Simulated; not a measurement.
# SmBiH3: what a guessed cell relaxes into

Aim: relax a trial structure of SmBiH3 and see where it ends.

Computed with an electronic-structure code (DFT PBE, scalar-relativistic, plane waves, PAW; 4f electrons in the core of a trivalent norm-conserving potential, unless a step's input says otherwise).

1 further run of the same task is left out (it didn't finish).

### Step 1. Starting point

The structure is orthorhombic, space group Cmmm (No. 65). Conventional cell: a = 5.539 Å, b = 6.136 Å, c = 3.901 Å, α = 90.00°, β = 90.00°, γ = 90.00°. Sm (site symmetry mmm) has 6 H at 1.95 to 2.07 Å in its first shell of neighbours. Bi (site symmetry mmm) has 12 H at 2.77 to 3.07 Å in its first shell of neighbours. H (site symmetry mmm) has 2 Sm at 1.95 Å and 2 Bi at 2.77 Å in its first shell of neighbours. H (site symmetry 2/m) is surrounded by 2 Sm at 2.07 Å and 4 Bi at 2.84 Å.

As a file:

```cif
data_structure
_symmetry_space_group_name_H-M 'P 1'
_symmetry_Int_Tables_number 1
_cell_length_a 4.1331
_cell_length_b 4.1331
_cell_length_c 3.9013
_cell_angle_alpha 90.000
_cell_angle_beta 90.000
_cell_angle_gamma 95.857
_cell_volume 66.30
loop_
_atom_site_label
_atom_site_type_symbol
_atom_site_fract_x
_atom_site_fract_y
_atom_site_fract_z
_atom_site_occupancy
Sm1 Sm 0.00000 0.00000 0.00000 1
Bi1 Bi 0.50000 0.50000 0.50000 1
H1 H 0.00000 0.00000 0.50000 1
H2 H 0.00000 0.50000 0.00000 1
H3 H 0.50000 0.00000 0.00000 1
```

A structure generator made this guess: species swapped into a database cell of NaIO3 (Cmmm, No. 65), with Sm on the Na sites, Bi on the I sites and H on the O sites. Lengths come from tabulated atomic sizes and are only a guess.

### Step 2. A first look at the guess

input.yaml

```yaml
crystal:
  lattice:
    - [2.76943698, -3.06805448, 0.0]
    - [2.76943698, 3.06805448, 0.0]
    - [0.0, 0.0, 3.90129402]
  atoms:
    - { symbol: Sm, position: [0.0, 0.0, 0.0] }
    - { symbol: Bi, position: [0.5, 0.5, 0.5] }
    - { symbol: H, position: [0.0, 0.0, 0.5] }
    - { symbol: H, position: [0.0, 0.5, 0.0] }
    - { symbol: H, position: [0.5, 0.0, 0.0] }
basis:
  ecutwfc: 690
kpoints:
  mp_grid: { grid: [4, 4, 4] }
hamiltonian:
  xc: pbe
  pseudopotentials:
    kind: paw
    paw: { Sm: "pseudopotentials/pbe/nc/lanthanide_3plus/Sm.nc.paw" }
scf:
  occupations: { method: gaussian, width: 0.1 }
  lower_state_search: "off"
output:
  forces: true
  stress: true
  eigenvalues: true
```

On the command line:

```bash
> dft run input.yaml --threads 1 --pin off --max-ram 2560MiB --backend cpu --events-out ev --progress --plain --runs-dir out
```

Log, cut to the lines that bear on the results:

```text
[...]
SCF converged after 8 iterations
Free energy (F): -13533.816406 eV
[...]
E sigma→0 (E₀):  -13533.809961 eV
Entropy (-TS):   -0.012890 eV (-2.578 meV/atom)
Fermi energy:    11.155607 eV
[...]
--- Forces (eV/Å), atoms counted from 1 ---
  atom   1  Sm     0.00000000     0.00000000     0.00000000
  atom   2  Bi     0.00000000     0.00000000    -0.00000000
  atom   3  H     -0.00000000     0.00000000     0.00000000
  atom   4  H      0.00000000     0.00000000    -0.00000000
  atom   5  H      0.00000000     0.00000000     0.00000000
[...]
--- Stress (GPa, compression-positive) ---
       13.494516       0.000000       0.000000
        0.000000       7.141478       0.000000
        0.000000       0.000000      12.906221
  P = ⅓ Tr σ = 11.1807 GPa (111.807 kbar)
--- Band table (eV; the first three rows and the last of 21) ---
  k-point 0: bands = ["-29.0625", "-11.8534", "-11.8067", "-11.7883", "-11.7474", "-11.7314", "-8.6000", "-8.5645", "-8.5464", "-0.8771", "5.9397", "6.2507", "7.9758", "10.9481", "11.1290", "11.6973", "14.5611", "14.7880", "15.1798", "19.0885"]
[...]
```

It took 5.9 s on 1 thread of Intel Xeon at 2.70GHz, shared host; peak memory 0.37 GiB.

Read-out: pressure 11.2 GPa, largest force 0.00 eV/Å, gap on this mesh none (metal). A guess like this is first relaxed loosely on the coarse mesh.

### Step 3. A loose first relaxation

Edit input.yaml of step 2 so:

```diff
@@ -27 +27,6 @@
   eigenvalues: true
+relax:
+  adjacent_minimum: "off"
+  f_tol: 0.04
+  max_steps: 70
+  cell: { stress_tol: 0.4 }
```

On the command line:

```bash
> dft run input.yaml --threads 1 --pin off --max-ram 2560MiB --backend cpu --events-out ev --progress --plain --runs-dir out
```

Log:

```text
Warning: RAYON_NUM_THREADS=1 ignored (pool sized by the plan → 1); use --threads N
Sm: read from a norm-conserving record beside PAW files; such a site has no one-centre terms, and under a hybrid no exact exchange with its core (scaled_semilocal), whatever hamiltonian.pseudopotentials.frozen_core_exchange says
Engine: dft, x86_64-unknown-linux-gnu
Pseudopotentials: kind: paw
Pseudopotential: Sm, nc, valence charge 11, recommended cutoff 680.284656 eV (normal), <dir>
Pseudopotential: Bi, paw, valence charge 15, recommended cutoff 420 eV (normal), Bi.paw
Pseudopotential: H, paw, valence charge 1, recommended cutoff 420 eV (normal), H.paw
Functional definition: PBE
  parameter kappa = 0.804
  parameter beta = 0.06672455060314922
  exchange = pbe_x(kappa = kappa, mu = beta*pi^2/3)
  correlation = pbe_c(beta = beta)
Crystal: 5 atoms, lattice volume = 66.297 Å³
Basis set: ecut = 690 eV, 2751 PW (Γ), exchange–correlation on 72×72×72 points (8 copies of the dense FFT grid, shifted against one another)
Bands: 20, of which v1, the nominal top of the filled ones, is band 15 counted from 1 (14 counted from 0)
Symmetry: 8 space group operations
Space group: Cmmm (ITA 65), of the structure as read, at distance tolerance 4.0e-5 Å
k-points: 21 of 64
Non-local potential: Sm, projectors of the file, l = 0: 2, l = 1: 2, l = 2: 2, l = 3: 1
Non-local potential: Bi, projectors of the file, l = 0: 2, l = 1: 2, l = 2: 2, l = 3: 2
Non-local potential: H, projectors of the file, l = 0: 2, l = 1: 1
PAW form: soft (Blöchl's): semilocal exchange-correlation on the pseudo side does not see the compensation charge
PAW one-centre angular grid: Bi, 590 points (default); XC on 64 Gauss nodes
PAW one-centre angular grid: H, 110 points (default); XC on 64 Gauss nodes
Initial density: superposition of atomic densities (chi_scale 0.1, normalization cell, long waves kept (reshape's long-wave potential 0.00 eV rms))
Initial wavefunctions: pseudopotential atomic-orbital guess
Functional: x = pbe(κ = 0.804, μ = 0.2195149727645171), c = pbe(β = 0.06672455060314922)
SCF iter   1: F=—  HF=-13537.380862 eV  |F-HF|=—  |Δ(HF+E_count)|=         —  Δρ=8.65e-2  dr2=1.03e1  ethr=3.10e-3  ⟨swp⟩=6.5  Hψ=2281  notcnv=0
preconditioner: auto → Resta (q_TF=auto, 2.377 Å⁻¹)  ε∞=3.0  [insulator: Δε(μ)=0.151 eV  Ē_g=16.951 eV  σ=0.100 eV  W_gap=0.55  n_scr=18 (ndim 8)  ℏωp=23.7 eV  f_vac=0.000  D(μ)=1.83/eV (n_scr^D=16)  ε∞_Penn≈3.0]
SCF iter   2: F=—  HF=-13534.132630 eV  |F-HF|=—  |Δ(HF+E_count)|=    3.25e0  Δρ=2.87e-2  dr2=1.05e0  ethr=3.10e-3  ⟨swp⟩=3.2  Hψ=1069  notcnv=0  defer=17
preconditioner: auto → Kerker (q_TF=auto, 2.377 Å⁻¹)  [metal: Δε(μ)=0.042 eV  Ē_g=17.920 eV  σ=0.100 eV  W_gap=0.24  n_scr=18 (ndim 8)  ℏωp=23.7 eV  f_vac=0.000  D(μ)=2.78/eV (n_scr^D=22)]
SCF iter   3: F=—  HF=-13533.815797 eV  |F-HF|=—  |Δ(HF+E_count)|=   3.17e-1  Δρ=6.63e-3  dr2=2.15e-2  ethr=3.10e-3  ⟨swp⟩=3.0  Hψ=775  notcnv=0  defer=17
SCF iter   4: F=—  HF=-13533.815883 eV  |F-HF|=—  |Δ(HF+E_count)|=   8.65e-5  Δρ=2.41e-3  dr2=4.07e-3  ethr=7.41e-5  ⟨swp⟩=2.1  Hψ=713  notcnv=0  defer=17
SCF iter   5: F=—  HF=-13533.816336 eV  |F-HF|=—  |Δ(HF+E_count)|=   4.53e-4  Δρ=5.06e-4  dr2=1.43e-4  ethr=1.40e-5  ⟨swp⟩=2.0  Hψ=596  notcnv=0  defer=17
SCF iter   6: F=—  HF=-13533.816410 eV  |F-HF|=—  |Δ(HF+E_count)|=   7.40e-5  Δρ=9.84e-5  dr2=6.23e-6  ethr=4.94e-7  ⟨swp⟩=2.3  Hψ=686  notcnv=0  defer=17
SCF iter   7: F=—  HF=-13533.816406 eV  |F-HF|=—  |Δ(HF+E_count)|=   4.08e-6  Δρ=1.81e-5  dr2=3.19e-7  ethr=2.15e-8  ⟨swp⟩=2.1  Hψ=625  notcnv=0  defer=17
SCF iter   8: F=-13533.816406 eV  HF=-13533.816406 eV  |F-HF|=7.36e-9  |Δ(HF+E_count)|=   3.93e-9  Δρ=4.90e-6  dr2=2.40e-8  ethr=3.45e-10  ⟨swp⟩=11.3  Hψ=2683  notcnv=0
SCF 1 converged in 8 iterations: F = -13533.816406 eV  dr2 = 2.40e-8
relax step   1: F+E_penalty+E_count = -13533.81640592 eV  Δ(F+E_penalty+E_count) = +0.000e0 eV  max|allowed force component| = 5.079e-28 eV/Å  Δτ_max = 0.0000 Å  P = +11.181 GPa  Ω = 66.297 Å³  (8 SCF iters, dr2 threshold 1.00e-7 eV, accepted)
Crystal: 5 atoms, lattice volume = 74.289 Å³
Basis set: ecut = 690 eV, 3069 PW (Γ), exchange–correlation on 72×72×72 points (8 copies of the dense FFT grid, shifted against one another)
Initial density: handed on by an earlier stage of this run
Initial wavefunctions: those handed on with the density
iter 1 solved again at ethr=8.39e-4 eV; its pass at ethr=3.10e-3 eV (dr2=2.43e-1 eV) is discarded
SCF iter   1: F=—  HF=-13534.241693 eV  |F-HF|=—  |Δ(HF+E_count)|=         —  Δρ=1.16e-2  dr2=2.47e-1  ethr=8.39e-4  ⟨swp⟩=1.0  Hψ=3041  notcnv=0
preconditioner: auto → Kerker (q_TF=auto, 2.332 Å⁻¹)  [metal: Δε(μ)=0.092 eV  Ē_g=7.592 eV  σ=0.100 eV  W_gap=0.41  n_scr=18 (ndim 8)  ℏωp=14.3 eV  f_vac=0.000  D(μ)=2.05/eV (n_scr^D=18)]
SCF iter   2: F=—  HF=-13534.189208 eV  |F-HF|=—  |Δ(HF+E_count)|=   5.25e-2  Δρ=5.69e-3  dr2=7.37e-2  ethr=8.39e-4  ⟨swp⟩=1.8  Hψ=489  notcnv=0
SCF iter   3: F=—  HF=-13534.166818 eV  |F-HF|=—  |Δ(HF+E_count)|=   2.24e-2  Δρ=1.14e-3  dr2=1.58e-3  ethr=2.54e-4  ⟨swp⟩=2.0  Hψ=645  notcnv=0  defer=2
SCF iter   4: F=—  HF=-13534.166554 eV  |F-HF|=—  |Δ(HF+E_count)|=   2.64e-4  Δρ=2.28e-4  dr2=5.29e-5  ethr=5.45e-6  ⟨swp⟩=2.3  Hψ=746  notcnv=0  defer=2
SCF iter   5: F=—  HF=-13534.166564 eV  |F-HF|=—  |Δ(HF+E_count)|=   9.49e-6  Δρ=7.41e-5  dr2=5.48e-6  ethr=1.82e-7  ⟨swp⟩=2.6  Hψ=638  notcnv=0  defer=2
SCF iter   6: F=-13534.166566 eV  HF=-13534.166566 eV  |F-HF|=1.24e-8  |Δ(HF+E_count)|=   1.99e-6  Δρ=1.17e-5  dr2=1.22e-7  ethr=1.72e-9  ⟨swp⟩=8.2  Hψ=2489  notcnv=0
SCF 2 converged in 6 iterations: F = -13534.166566 eV  dr2 = 1.22e-7
relax step   2: F+E_penalty+E_count = -13534.16656562 eV  Δ(F+E_penalty+E_count) = -3.502e-1 eV  max|allowed force component| = 4.072e-29 eV/Å  Δτ_max = 0.0000 Å  P = +2.518 GPa  Ω = 74.289 Å³  energy of the carried Pulay correction = -1.816e-4 eV  (6 SCF iters, dr2 threshold 5.00e-7 eV, accepted)
Crystal: 5 atoms, lattice volume = 76.846 Å³
Basis set: ecut = 690 eV, 3145 PW (Γ), exchange–correlation on 72×72×72 points (8 copies of the dense FFT grid, shifted against one another)
iter 1 solved again at ethr=7.43e-5 eV; its pass at ethr=3.10e-3 eV (dr2=2.15e-2 eV) is discarded
SCF iter   1: F=—  HF=-13534.220817 eV  |F-HF|=—  |Δ(HF+E_count)|=         —  Δρ=3.53e-3  dr2=2.24e-2  ethr=7.43e-5  ⟨swp⟩=2.6  Hψ=2916  notcnv=0
preconditioner: auto → Resta (q_TF=auto, 2.319 Å⁻¹)  ε∞=4.6  [insulator: Δε(μ)=0.132 eV  Ē_g=7.404 eV  σ=0.100 eV  W_gap=0.60  n_scr=18 (ndim 8)  ℏωp=14.0 eV  f_vac=0.000  D(μ)=2.21/eV (n_scr^D=18)  ε∞_Penn≈4.6]
SCF iter   2: F=—  HF=-13534.215127 eV  |F-HF|=—  |Δ(HF+E_count)|=   5.69e-3  Δρ=1.36e-3  dr2=3.21e-3  ethr=7.43e-5  ⟨swp⟩=1.5  Hψ=441  notcnv=0
SCF iter   3: F=—  HF=-13534.214265 eV  |F-HF|=—  |Δ(HF+E_count)|=   8.62e-4  Δρ=3.42e-4  dr2=9.48e-5  ethr=1.11e-5  ⟨swp⟩=2.0  Hψ=484  notcnv=0
SCF iter   4: F=—  HF=-13534.214249 eV  |F-HF|=—  |Δ(HF+E_count)|=   1.55e-5  Δρ=8.24e-5  dr2=5.45e-6  ethr=3.27e-7  ⟨swp⟩=2.2  Hψ=652  notcnv=0
SCF iter   5: F=-13534.214251 eV  HF=-13534.214251 eV  |F-HF|=9.95e-8  |Δ(HF+E_count)|=   1.85e-6  Δρ=1.46e-5  dr2=1.70e-7  ethr=1.72e-9  ⟨swp⟩=8.5  Hψ=2392  notcnv=0
SCF 3 converged in 5 iterations: F = -13534.214251 eV  dr2 = 1.70e-7
relax step   3: F+E_penalty+E_count = -13534.21425136 eV  Δ(F+E_penalty+E_count) = -4.769e-2 eV  max|allowed force component| = 2.001e-29 eV/Å  Δτ_max = 0.0000 Å  P = +0.477 GPa  Ω = 76.846 Å³  energy of the carried Pulay correction = -2.344e-4 eV  (5 SCF iters, dr2 threshold 5.00e-7 eV, accepted)
Crystal: 5 atoms, lattice volume = 77.694 Å³
Basis set: ecut = 690 eV, 3221 PW (Γ), exchange–correlation on 72×72×72 points (8 copies of the dense FFT grid, shifted against one another)
iter 1 solved again at ethr=1.37e-5 eV; its pass at ethr=3.10e-3 eV (dr2=3.99e-3 eV) is discarded
SCF iter   1: F=—  HF=-13534.224525 eV  |F-HF|=—  |Δ(HF+E_count)|=         —  Δρ=1.80e-3  dr2=4.17e-3  ethr=1.37e-5  ⟨swp⟩=2.6  Hψ=2987  notcnv=0
preconditioner: auto → Resta (q_TF=auto, 2.315 Å⁻¹)  ε∞=4.6  [insulator: Δε(μ)=0.135 eV  Ē_g=7.345 eV  σ=0.100 eV  W_gap=0.59  n_scr=18 (ndim 8)  ℏωp=14.0 eV  f_vac=0.000  D(μ)=2.03/eV (n_scr^D=18)  ε∞_Penn≈4.6]
SCF iter   2: F=—  HF=-13534.223610 eV  |F-HF|=—  |Δ(HF+E_count)|=   9.16e-4  Δρ=8.93e-4  dr2=9.32e-4  ethr=1.37e-5  ⟨swp⟩=1.3  Hψ=456  notcnv=0
SCF iter   3: F=—  HF=-13534.223419 eV  |F-HF|=—  |Δ(HF+E_count)|=   1.91e-4  Δρ=1.87e-4  dr2=2.61e-5  ethr=3.21e-6  ⟨swp⟩=2.0  Hψ=552  notcnv=0
SCF iter   4: F=—  HF=-13534.223425 eV  |F-HF|=—  |Δ(HF+E_count)|=   5.64e-6  Δρ=4.30e-5  dr2=1.30e-6  ethr=9.01e-8  ⟨swp⟩=2.5  Hψ=678  notcnv=0
SCF iter   5: F=-13534.223425 eV  HF=-13534.223425 eV  |F-HF|=2.82e-8  |Δ(HF+E_count)|=   3.54e-7  Δρ=7.88e-6  dr2=4.07e-8  ethr=1.72e-9  ⟨swp⟩=7.1  Hψ=2188  notcnv=0
SCF 4 converged in 5 iterations: F = -13534.223425 eV  dr2 = 4.07e-8
relax step   4: F+E_penalty+E_count = -13534.22342505 eV  Δ(F+E_penalty+E_count) = -9.174e-3 eV  max|allowed force component| = 4.056e-29 eV/Å  Δτ_max = 0.0000 Å  P = -0.130 GPa  Ω = 77.694 Å³  energy of the carried Pulay correction = -2.503e-4 eV  (5 SCF iters, dr2 threshold 5.00e-7 eV, accepted)
Crystal: 5 atoms, lattice volume = 77.626 Å³
iter 1 solved again at ethr=2.48e-6 eV; its pass at ethr=3.10e-3 eV (dr2=7.19e-4 eV) is discarded
SCF iter   1: F=—  HF=-13534.224068 eV  |F-HF|=—  |Δ(HF+E_count)|=         —  Δρ=7.91e-4  dr2=6.60e-4  ethr=2.48e-6  ⟨swp⟩=3.0  Hψ=2627  notcnv=0
preconditioner: auto → Resta (q_TF=auto, 2.315 Å⁻¹)  ε∞=4.6  [insulator: Δε(μ)=0.118 eV  Ē_g=7.342 eV  σ=0.100 eV  W_gap=0.53  n_scr=18 (ndim 8)  ℏωp=14.0 eV  f_vac=0.000  D(μ)=1.98/eV (n_scr^D=18)  ε∞_Penn≈4.6]
SCF iter   2: F=—  HF=-13534.223892 eV  |F-HF|=—  |Δ(HF+E_count)|=   1.76e-4  Δρ=2.92e-4  dr2=1.03e-4  ethr=2.27e-6  ⟨swp⟩=2.0  Hψ=485  notcnv=0
SCF iter   3: F=—  HF=-13534.223839 eV  |F-HF|=—  |Δ(HF+E_count)|=   5.35e-5  Δρ=5.64e-5  dr2=2.24e-6  ethr=3.54e-7  ⟨swp⟩=2.0  Hψ=537  notcnv=0
SCF iter   4: F=-13534.223839 eV  HF=-13534.223839 eV  |F-HF|=3.20e-8  |Δ(HF+E_count)|=   9.55e-8  Δρ=8.99e-6  dr2=6.42e-8  ethr=1.53e-9  ⟨swp⟩=7.8  Hψ=2205  notcnv=0
SCF 5 converged in 4 iterations: F = -13534.223839 eV  dr2 = 6.42e-8
relax step   5: F+E_penalty+E_count = -13534.22383867 eV  Δ(F+E_penalty+E_count) = -4.136e-4 eV  max|allowed force component| = 5.140e-31 eV/Å  Δτ_max = 0.0000 Å  P = -0.059 GPa  Ω = 77.626 Å³  energy of the carried Pulay correction = -2.485e-4 eV  (4 SCF iters, dr2 threshold 4.43e-7 eV, accepted)
Basis set: ecut = 690 eV, 3221 PW (Γ), exchange–correlation on 80×80×72 points (8 copies of the dense FFT grid, shifted against one another)
Initial wavefunctions: pseudopotential atomic-orbital guess (no wavefunctions were taken with the density)
iter 1 solved again at ethr=1.53e-7 eV; its pass at ethr=3.10e-3 eV (dr2=4.44e-5 eV) is discarded
SCF iter   1: F=—  HF=-13534.224869 eV  |F-HF|=—  |Δ(HF+E_count)|=         —  Δρ=4.98e-4  dr2=4.95e-6  ethr=1.53e-7  ⟨swp⟩=4.6  Hψ=3659  notcnv=0
preconditioner: auto → Resta (q_TF=auto, 2.315 Å⁻¹)  ε∞=4.6  [insulator: Δε(μ)=0.122 eV  Ē_g=7.341 eV  σ=0.100 eV  W_gap=0.53  n_scr=18 (ndim 8)  ℏωp=14.0 eV  f_vac=0.000  D(μ)=1.97/eV (n_scr^D=18)  ε∞_Penn≈4.6]
SCF iter   2: F=—  HF=-13534.226035 eV  |F-HF|=—  |Δ(HF+E_count)|=   1.17e-3  Δρ=2.52e-4  dr2=1.28e-6  ethr=1.71e-8  ⟨swp⟩=2.4  Hψ=622  notcnv=0
SCF iter   3: F=—  HF=-13534.226447 eV  |F-HF|=—  |Δ(HF+E_count)|=   4.12e-4  Δρ=3.98e-6  dr2=2.96e-9  ethr=1.10e-11  ⟨swp⟩=7.5  Hψ=2750  notcnv=0
SCF iter   4: F=-13534.226447 eV  HF=-13534.226447 eV  |F-HF|=2.59e-9  |Δ(HF+E_count)|=   9.86e-9  Δρ=1.01e-6  dr2=3.05e-10  ethr=1.02e-11  ⟨swp⟩=3.0  Hψ=1610  notcnv=0
SCF 6 converged in 4 iterations: F = -13534.226447 eV  dr2 = 3.05e-10
relax step   6: F+E_penalty+E_count = -13534.22644715 eV  Δ(F+E_penalty+E_count) = -2.608e-3 eV  max|allowed force component| = 4.039e-29 eV/Å  Δτ_max = 0.0000 Å  P = +0.013 GPa  Ω = 77.626 Å³  stress off target by 8.85e-2 GPa  SCF on the basis re-selected at this cell (its energy is not comparable with the rows above)  (4 SCF iters)
basis re-selected at this cell: Δ(F+E_penalty+E_count) = -2.608e-3 eV, ΔP = +0.073 GPa vs the last step (what re-selecting the basis moved, of the pressure what is left beyond the Pulay correction that the steps carried, after the strain that the cell walked since its last selection, with what the two solves' SCF thresholds leave and, on support functions, any second-order correction that the steps lacked; it is no measure of the basis error at this ecutwfc). The dense FFT grid was sized anew with the basis: this SCF ran on 40×40×36 points, the steps before it on 36×36×36, so part of this shift can come from that change (see relax.cell in the input reference). This SCF's stress stands 8.85e-2 GPa from its target on what of the cell is left free (relax.cell.stress_tol is 4.00e-1 GPa) and its largest allowed force component is 4.04e-29 eV/Å (relax.f_tol is 4.00e-2 eV/Å): within both
SCF converged after 4 iterations
Free energy (F): -13534.226447 eV
Harris-Foulkes:  -13534.226447 eV  (|F-HF|=2.59e-9)
Internal energy: -13534.216582 eV  (E = F + TS)
E sigma→0 (E₀):  -13534.221515 eV
Entropy (-TS):   -0.009865 eV (-1.973 meV/atom)
Fermi energy:    9.015739 eV
--- Per-component energies (eV) ---
  E_band       = -217.211022
  E_kinetic    = 601.275603
  E_local      = -2029.686951  (includes V_loc(G=0)·N_el)
  E_nonlocal   = 597.145538
  E_hartree    = 633.898409
  E_xc         = -449.446696
  E_vxc        = -365.352160  (∫ρ·V_xc dr)
  E_paw        = -10664.885306  (= ΣΔE_a)
  E_vpaw       = -288.390208  (= ΣTr[D̂ρ^β])
  E_aug_tail   = 0.000036  (compensation charges beyond the density's cutoff)
  E_ewald      = -2222.517214
  E_smearing   = -0.009865  (= −TS)
  E_closure    = -0.000000  (closes the sum)
  Σ components = -13534.226447   (vs F -13534.226447, Δ=0.00e0)
--- Forces (eV/Å), atoms counted from 1 ---
  atom   1  Sm     0.00000000     0.00000000     0.00000000
  atom   2  Bi     0.00000000    -0.00000000     0.00000000
  atom   3  H      0.00000000    -0.00000000     0.00000000
  atom   4  H      0.00000000     0.00000000     0.00000000
  atom   5  H     -0.00000000    -0.00000000     0.00000000
  max |Σ_I F_I| component: 5.05e-29 eV/Å
--- Stress (GPa, compression-positive) ---
        0.030247      -0.000000       0.000000
        0.000000      -0.078283       0.000000
        0.000000       0.000000       0.088457
  P = ⅓ Tr σ = 0.0135 GPa (0.135 kbar)
--- Band table (eV; the first three rows and the last of 21) ---
  k-point 0: bands = ["-31.6298", "-13.9380", "-13.8901", "-13.8901", "-13.8093", "-13.8016", "-11.0644", "-11.0642", "-11.0202", "-2.3667", "4.4595", "4.6921", "5.5142", "8.8103", "8.8164", "9.4250", "12.1622", "12.5249", "12.5329", "16.2976"]
  k-point 1: bands = ["-31.6245", "-13.9245", "-13.8955", "-13.8954", "-13.8086", "-13.8012", "-11.1818", "-11.0532", "-11.0531", "-1.9839", "4.0135", "4.7883", "5.7570", "8.6230", "8.6389", "10.1434", "12.2584", "12.7539", "12.7678", "14.8990"]
  k-point 2: bands = ["-31.6193", "-13.9110", "-13.9009", "-13.9007", "-13.8079", "-13.8008", "-11.3352", "-11.0420", "-11.0419", "-1.4968", "2.8571", "4.8907", "7.4849", "8.4150", "8.4377", "10.6496", "12.3611", "13.6401", "13.6719", "13.6822"]
  k-point 20: bands = ["-31.6104", "-13.9087", "-13.9085", "-13.9029", "-13.8157", "-13.7875", "-11.2924", "-11.1921", "-11.1912", "-0.9756", "5.9585", "6.2506", "6.2509", "6.6681", "6.6789", "7.1349", "12.7248", "12.8192", "13.9561", "14.3035"]
--- Relaxed structure (5 steps of the walk, 5 accepted, 1 SCFs on fresh bases) ---
  F+E_penalty+E_count = -13534.22644715 eV   max|allowed force component| = 4.039e-29 eV/Å   (the final SCF, on the basis selected at the relaxed cell)
  cell:  # Å, volume = 77.6256 Å³
    - [3.0746481953072755, -3.08205735950784, 2.028915606055376e-33]
    - [3.0746481953072755, 3.08205735950784, 7.879547921237952e-34]
    - [2.7266404262398272e-33, -7.889939754990285e-34, 4.095800801676176]
  atoms:
    - { symbol: Sm, position: [-1.7557603455964687e-33, -1.732220224850464e-33, 4.9366439302291714e-36] }
    - { symbol: Bi, position: [0.5, 0.5, 0.5] }
    - { symbol: H, position: [1.753408891867198e-33, 1.7769490126132024e-33, 0.5] }
    - { symbol: H, position: [-7.894074303273763e-68, 0.5, 4.196147340694799e-35] }
    - { symbol: H, position: [0.5, -9.135627461835279e-68, 4.196147340694799e-35] }
```

Wall time 25 s (1 thread of Intel Xeon at 2.70GHz, shared host); peak memory 0.41 GiB.

The steps of the relaxation:

| step | energy from step 1 (eV/cell) | largest force component (eV/Å) | pressure (GPa) | volume (Å³) |
| --- | --- | --- | --- | --- |
| 1 | 0.0000 | 0.0000 | 11.18 | 66.30 |
| 2 | -0.3502 | 0.0000 | 2.52 | 74.29 |
| 3 | -0.3978 | 0.0000 | 0.48 | 76.85 |
| 4 | -0.4070 | 0.0000 | -0.13 | 77.69 |
| 5 | -0.4074 | 0.0000 | -0.06 | 77.63 |
| 6 | -0.4100 | 0.0000 | 0.01 | 77.63 |

Step 1 is the start. Step 6 repeats the geometry before it on a plane-wave basis chosen anew for that cell, so its energy need not be comparable with the rows above.

Lengths and angles in the start's conventional setting:

|  | before | after | change |
| --- | --- | --- | --- |
| a (Å) | 5.539 | 6.149 | +11.0 % |
| b (Å) | 6.136 | 6.164 | +0.5 % |
| c (Å) | 3.901 | 4.096 | +5.0 % |
| volume (Å³/atom) | 13.26 | 15.53 | +17.1 % |
| shortest distance (Å) | 1.951 | 2.048 | +5.0 % |
| space group (0.01 Å) | Cmmm | Cmmm | same |


Forces and stress were held to the start's 8 operations: a distortion of lower symmetry was not tested.

[end of part 1 of 2]
